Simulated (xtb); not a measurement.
# CH6FInSi (SMILES FC[SiH2][InH2]): a chain of runs

Aim: a geometry optimisation (singlet CH6FInSi, GFN1-xTB), then a structure relaxation (doublet C3H4B, GFN1-xTB), then a structure relaxation (doublet C4H10BFInSi, GFN1-xTB) of CH6FInSi and its partners. 

Program for the calculation: xtb 6.7.1 later snapshot.

## Step 1: The molecule

CH6FInSi: 10 atoms, total charge 0, spin state singlet. As SMILES, `FC[SiH2][InH2]`. Geometry: a GFN2-xTB relaxation, a rough one for these elements and not checked as a minimum. This is one conformer, not always the lowest. The run starts from this shape.

Bond lengths: F1–C2 1.412 Å, C2–Si3 1.944 Å, Si3–In4 2.596 Å, C2–H5 1.089 Å, C2–H6 1.090 Å, Si3–H7 1.477 Å, Si3–H8 1.478 Å, In4–H9 1.755 Å, In4–H10 1.757 Å. Some angles: F1–C2–Si3 107.3°, C2–Si3–In4 91.3°, F1–C2–H5 105.6°, F1–C2–H6 105.5°, Si3–C2–H5 114.6°, Si3–C2–H6 113.9°, C2–Si3–H7 105.1°, C2–Si3–H8 105.2°, In4–Si3–H7 123.5°, In4–Si3–H8 120.9°.

## Step 2: A geometry optimisation at GFN1-xTB (run 1)

The input, mol.xyz:

```xyz
10
CH6FInSi
F     -1.564830     0.341740     0.249120
C     -0.986100    -0.936260     0.406630
Si     0.879890    -0.796610    -0.121110
In     0.663270     1.773340    -0.417420
H     -1.583780    -1.606370    -0.210270
H     -1.129550    -1.194130     1.456010
H      1.639240    -1.430420     0.976040
H      1.020390    -1.687550    -1.291940
H      0.730530     2.943760     0.889240
H      0.330950     2.592500    -1.936310
```

Launch:

```bash
xtb mol.xyz --opt tight -c 0 --uhf 0 --gfn1 | tee run.log
```

Log:

```text
* xtb version 6.7.1
[...]
          :  # basis functions                  40          :
[...]
          :  # electrons                        24          :
[...]
          :  Hamiltonian                  GFN1-xTB          :
[...]
          :  net charge                          0          :
          :  unpaired electrons                  0          :
[...]
   *** convergence criteria satisfied after 10 iterations ***
[...]
   *** GEOMETRY OPTIMIZATION CONVERGED AFTER 11 ITERATIONS ***
[...]
   *** convergence criteria satisfied after 3 iterations ***
[...]
         ::                     SUMMARY                     ::
         :::::::::::::::::::::::::::::::::::::::::::::::::::::
         :: total energy             -13.845273097263 Eh    ::
         :: gradient norm              0.000398199569 Eh/a0 ::
         :: HOMO-LUMO gap              4.436238065558 eV    ::
         ::.................................................::
         :: SCC energy               -13.916819932554 Eh    ::
         :: -> electrostatic           0.020239285138 Eh    ::
         :: repulsion energy           0.074557618075 Eh    ::
         :: dispersion energy         -0.003010782784 Eh    ::
         :: halogen bond corr.         0.000000000000 Eh    ::
         :: add. restraining           0.000000000000 Eh    ::
         :: total charge               0.000000000000 e     ::
         :::::::::::::::::::::::::::::::::::::::::::::::::::::
[...]
        12        2.0000           -0.3922002             -10.6723 (HOMO)
        13                         -0.2291714              -6.2361 (LUMO)
[...]
          | TOTAL ENERGY              -13.845273097263 Eh   |
          | GRADIENT NORM               0.000398199569 Eh/α |
          | HOMO-LUMO GAP               4.436238065558 eV   |
           -------------------------------------------------
[...]
```

Standard error:

```text
normal termination of xtb
```

It also wrote xtbopt.xyz:

```text
10
 energy: -13.845273097263 gnorm: 0.000398199569 xtb: 6.7.1
F           -1.40086012098537        0.39286832775136        0.17770855327513
C           -0.97051814901438       -0.94766293971996        0.40030854243910
Si           0.89897992868514       -0.76498446337835       -0.11703946369619
In           0.67222178120081        1.82452147022935       -0.41685276535419
H           -1.64864433368008       -1.56307075009556       -0.20439021817204
H           -1.21877182281100       -1.14908032970866        1.45055753157223
H            1.66708441885210       -1.48645259640507        0.91437756709987
H            1.09349216207856       -1.72442063484364       -1.22096858855753
H            0.72355760405371        2.89810663982627        0.95400235777452
H            0.18346853162056        2.52017527634437       -1.93771351638099
```

Wall time 0.091 s (1 thread of Arm Neoverse V2, shared host).

Step by step:

```
step  energy from the first frame kept (eV)
   0                                 0.0000
   1                                -0.0778
   2                                -0.0877
   3                                -0.1140
   4                                -0.1117
   5                                -0.1171
   6                                -0.1182
   7                                -0.1189
   8                                -0.1190
   9                                -0.1191
  10                                -0.1191
```

After the run. Bond lengths: F1–C2 1.425 Å, C2–Si3 1.948 Å, Si3–In4 2.617 Å, C2–H5 1.097 Å, C2–H6 1.098 Å, Si3–H7 1.475 Å, Si3–H8 1.475 Å, In4–H9 1.742 Å, In4–H10 1.742 Å. Some angles: F1–C2–Si3 99.2°, C2–Si3–In4 92.3°, F1–C2–H5 104.8°, F1–C2–H6 104.7°, Si3–C2–H5 119.9°, Si3–C2–H6 119.2°, C2–Si3–H7 105.6°, C2–Si3–H8 105.3°, In4–Si3–H7 127.6°, In4–Si3–H8 124.7°.

## Step 3: C3H4B: a structure relaxation at GFN1-xTB (run 2)

The input, struc.xyz:

```xyz
8

B     -0.240210     1.517870     0.020800
C      0.271420     0.155730     0.326000
C      0.959580    -0.791410     0.912930
C      0.124180    -1.386700    -0.126710
H     -1.041560     1.659450    -0.821710
H      0.155580     2.436650     0.625700
H     -0.786810    -1.909110     0.136340
H      0.557830    -1.682460    -1.073350
```

Launch:

```bash
xtb struc.xyz --gfn 1 --uhf 1 -o tight > struc.out
```

Log:

```text
* xtb version 6.7.1
[...]
          :  # basis functions                  24          :
[...]
          :  # electrons                        19          :
[...]
          :  Hamiltonian                  GFN1-xTB          :
[...]
          :  net charge                          0          :
          :  unpaired electrons                  1          :
[...]
   *** convergence criteria satisfied after 10 iterations ***
[...]
   *** GEOMETRY OPTIMIZATION CONVERGED AFTER 6 ITERATIONS ***
[...]
   *** convergence criteria satisfied after 3 iterations ***
[...]
         ::                     SUMMARY                     ::
         :::::::::::::::::::::::::::::::::::::::::::::::::::::
         :: total energy              -9.679509828172 Eh    ::
         :: gradient norm              0.000143914372 Eh/a0 ::
         :: HOMO-LUMO gap              1.762175705694 eV    ::
         ::.................................................::
         :: SCC energy                -9.846749257277 Eh    ::
         :: -> electrostatic           0.001706539587 Eh    ::
         :: repulsion energy           0.169197615764 Eh    ::
         :: dispersion energy         -0.001958186659 Eh    ::
         :: halogen bond corr.         0.000000000000 Eh    ::
         :: add. restraining           0.000000000000 Eh    ::
         :: total charge               0.000000000000 e     ::
         :::::::::::::::::::::::::::::::::::::::::::::::::::::
[...]
        10        1.0000           -0.3777841             -10.2800 (HOMO)
        11                         -0.3130253              -8.5179 (LUMO)
[...]
          | TOTAL ENERGY               -9.679509828172 Eh   |
          | GRADIENT NORM               0.000143914372 Eh/α |
          | HOMO-LUMO GAP               1.762175705694 eV   |
           -------------------------------------------------
[...]
```

Standard error:

```text
normal termination of xtb
```

It also wrote xtbopt.xyz:

```text
8
 energy: -9.679509828172 gnorm: 0.000143914372 xtb: 6.7.1
B           -0.24009754239505        1.50259752614740        0.01975192418718
C            0.27320185577539        0.14931392158230        0.32952319864674
C            0.96232691096823       -0.79714185174165        0.91214958102379
C            0.12454091724470       -1.38058738455440       -0.12438705762792
H           -1.04675699160399        1.66764787424056       -0.83269245841475
H            0.15603070576363        2.43862635825381        0.62883862404181
H           -0.78705732740891       -1.90581452852998        0.14172142767108
H            0.55782147165602       -1.67462191539806       -1.07490523952793
```

Wall time 0.039 s (1 thread of Arm Neoverse V2, shared host).

The path in brief:

```
step  energy from the first frame kept (eV)
   0                                 0.0000
   1                                -0.0074
   2                                -0.0037
   3                                -0.0085
   4                                -0.0086
   5                                -0.0086
```

After the run. Bond lengths: B1–C2 1.480 Å, C2–C3 1.308 Å, C2–C4 1.603 Å, C3–C4 1.455 Å, B1–H5 1.185 Å, B1–H6 1.185 Å, C4–H7 1.085 Å, C4–H8 1.085 Å. Some angles: B1–C2–C3 159.7°, B1–C2–C4 141.4°, C3–C2–C4 58.9°, C2–C3–C4 70.7°, C2–C4–C3 50.4°, C2–B1–H5 120.9°, C2–B1–H6 119.9°, C2–C4–H7 118.1°, C2–C4–H8 118.0°, C3–C4–H7 120.2°.

## Step 4: C4H10BFInSi: a structure relaxation at GFN1-xTB (run 3)

Changes to mol.xyz since step 2:

```diff
@@ -1,3 +1,3 @@
-10
-CH6FInSi
+18
+C4H10BFInSi
 F     -1.564830     0.341740     0.249120
@@ -12 +12,9 @@
 H      0.330950     2.592500    -1.936310
+B     -2.174250    -1.123620    -3.087780
+C     -1.606410     0.148090    -3.608030
+C     -1.483180     1.431670    -3.836820
+C     -0.371840     0.727860    -4.471400
+H     -1.625260    -2.134790    -3.307270
+H     -3.160160    -1.106190    -2.459770
+H      0.609960     0.732260    -4.015260
+H     -0.373230     0.555400    -5.540000
```

Launch:

```bash
xtb mol.xyz --uhf 1 --opt tight --gfn 1 > xtb.out 2> xtb.err
```

Log:

```text
* xtb version 6.7.1
[...]
          :  # basis functions                  64          :
[...]
          :  # electrons                        43          :
[...]
          :  Hamiltonian                  GFN1-xTB          :
[...]
          :  net charge                          0          :
          :  unpaired electrons                  1          :
[...]
   *** convergence criteria satisfied after 11 iterations ***
[...]
   *** GEOMETRY OPTIMIZATION CONVERGED AFTER 152 ITERATIONS ***
[...]
   *** convergence criteria satisfied after 3 iterations ***
[...]
         ::                     SUMMARY                     ::
         :::::::::::::::::::::::::::::::::::::::::::::::::::::
         :: total energy             -23.622930709430 Eh    ::
         :: gradient norm              0.000080278268 Eh/a0 ::
         :: HOMO-LUMO gap              2.469063406178 eV    ::
         ::.................................................::
         :: SCC energy               -23.848441151031 Eh    ::
         :: -> electrostatic           0.023400136856 Eh    ::
         :: repulsion energy           0.233522074464 Eh    ::
         :: dispersion energy         -0.008011632863 Eh    ::
         :: halogen bond corr.         0.000000000000 Eh    ::
         :: add. restraining           0.000000000000 Eh    ::
         :: total charge              -0.000000000000 e     ::
         :::::::::::::::::::::::::::::::::::::::::::::::::::::
[...]
        22        1.0000           -0.3332756              -9.0689 (HOMO)
        23                         -0.2425392              -6.5998 (LUMO)
[...]
          | TOTAL ENERGY              -23.622930709430 Eh   |
          | GRADIENT NORM               0.000080278268 Eh/α |
          | HOMO-LUMO GAP               2.469063406178 eV   |
           -------------------------------------------------
[...]
```

Standard error:

```text
normal termination of xtb
```

It also wrote xtbopt.xyz:

```text
18
 energy: -23.622930709430 gnorm: 0.000080278268 xtb: 6.7.1
F           -1.19835010705240        0.52085023218952        0.69002042171736
C           -1.19897745649023       -0.90104545196404        0.77406113689410
Si           0.47065324517940       -1.23295667203231       -0.15505750079443
In           0.61313047202017        1.24777142113178       -1.02279930683493
H           -2.15033436959222       -1.21079987846285        0.32657481331890
H           -1.26602759070693       -1.11830712836418        1.84734222252145
H            1.42769919152309       -1.57898127712978        0.91609074579044
H            0.44562362027791       -2.50748403021167       -0.87418304471407
H            1.02327658137082        2.81363219462923       -0.24576512252987
H           -1.48356950518385        2.22935014338166       -2.71922034422393
B           -1.46870572765079       -1.15485565729528       -3.24827599527982
C           -1.02235820265131        0.21353690089845       -3.48636016473660
C           -0.71808019317574        1.47650085368278       -2.90383819264978
C           -0.28471730542489        1.18597720611446       -4.32698033783911
H           -1.65932274783131       -1.94557185784266       -4.11310260381256
H           -1.66637042744854       -1.48980758132695       -2.10287304273770
H            0.76826546037671        1.01709389441968       -4.53541753524158
H           -0.81619493645465        1.66577668843798       -5.14655614917832
```

Run time: 2.3 s. Hardware: 1 thread of Arm Neoverse V2, shared host.

Steps, from the record of the run:

```
step  energy from the first frame kept (eV)
   0                                 0.0000
   7                                -0.2192
  14                                -1.6135
  21                                -1.7700
  28                                -2.3199
  35                                -2.5198
  42                                -2.5513
  49                                -2.5529
  56                                -2.5540
  63                                -2.5552
  70                                -2.5558
  77                                -2.5568
  84                                -2.5583
  91                                -2.5595
  98                                -2.5605
 105                                -2.5628
 112                                -2.5644
 119                                -2.5655
 126                                -2.5662
 133                                -2.5668
 140                                -2.5673
 147                                -2.5676
 151                                -2.5678
```

After the run. Some bond lengths: F1–C2 1.424 Å, C2–Si3 1.939 Å, Si3–In4 2.632 Å, B11–C12 1.459 Å, In4–C13 2.316 Å, C12–C13 1.424 Å, C12–C14 1.482 Å, C13–C14 1.516 Å, C2–H5 1.096 Å, C2–H6 1.097 Å, Si3–H7 1.478 Å, Si3–H8 1.464 Å, In4–H9 1.796 Å, H10–C13 1.089 Å, B11–H15 1.187 Å, B11–H16 1.210 Å. Some angles: F1–C2–Si3 98.2°, C2–Si3–In4 92.5°, Si3–In4–C13 109.3°, B11–C12–C13 146.2°, B11–C12–C14 149.3°, C13–C12–C14 62.8°, In4–C13–C12 111.6°, In4–C13–C14 125.4°, C12–C13–C14 60.5°, C12–C14–C13 56.7°.

## Step 5: Outcome

| quantity | value |
| --- | --- |
| run 1, GFN1-xTB: total energy at the end | -13.84527 Eh |
| run 1, GFN1-xTB: dipole moment | 0.83 D |
| run 1, GFN1-xTB: HOMO energy | -10.67 eV |
| run 1, GFN1-xTB: LUMO energy | -6.24 eV |
| run 1, GFN1-xTB: HOMO–LUMO gap | 4.44 eV |
| run 1, GFN1-xTB: dispersion energy | -7.90 kJ/mol |
| C3H4B: total energy at the end | -9.67951 Eh |
| C3H4B: dipole moment | 1.40 D |
| C3H4B: HOMO energy (partly filled) | -10.28 eV |
| C3H4B: LUMO energy | -8.52 eV |
| C3H4B: dispersion energy | -5.14 kJ/mol |
| C4H10BFInSi: total energy at the end | -23.62293 Eh |
| C4H10BFInSi: dipole moment | 2.96 D |
| C4H10BFInSi: HOMO energy (partly filled) | -9.07 eV |
| C4H10BFInSi: LUMO energy | -6.60 eV |
| C4H10BFInSi: dispersion energy | -21.03 kJ/mol |

In words: The optimisation (run 1, GFN1-xTB) took 11 steps and changed the energy by -0.119 eV. Mulliken charges (run 1, GFN1-xTB) run from -0.26 on F1 to +0.32 on In4. The optimisation (C3H4B) took 6 steps and changed the energy by -0.009 eV. The optimisation (C4H10BFInSi) took 152 steps and changed the energy by -2.568 eV. Bonds broke or formed on the way.
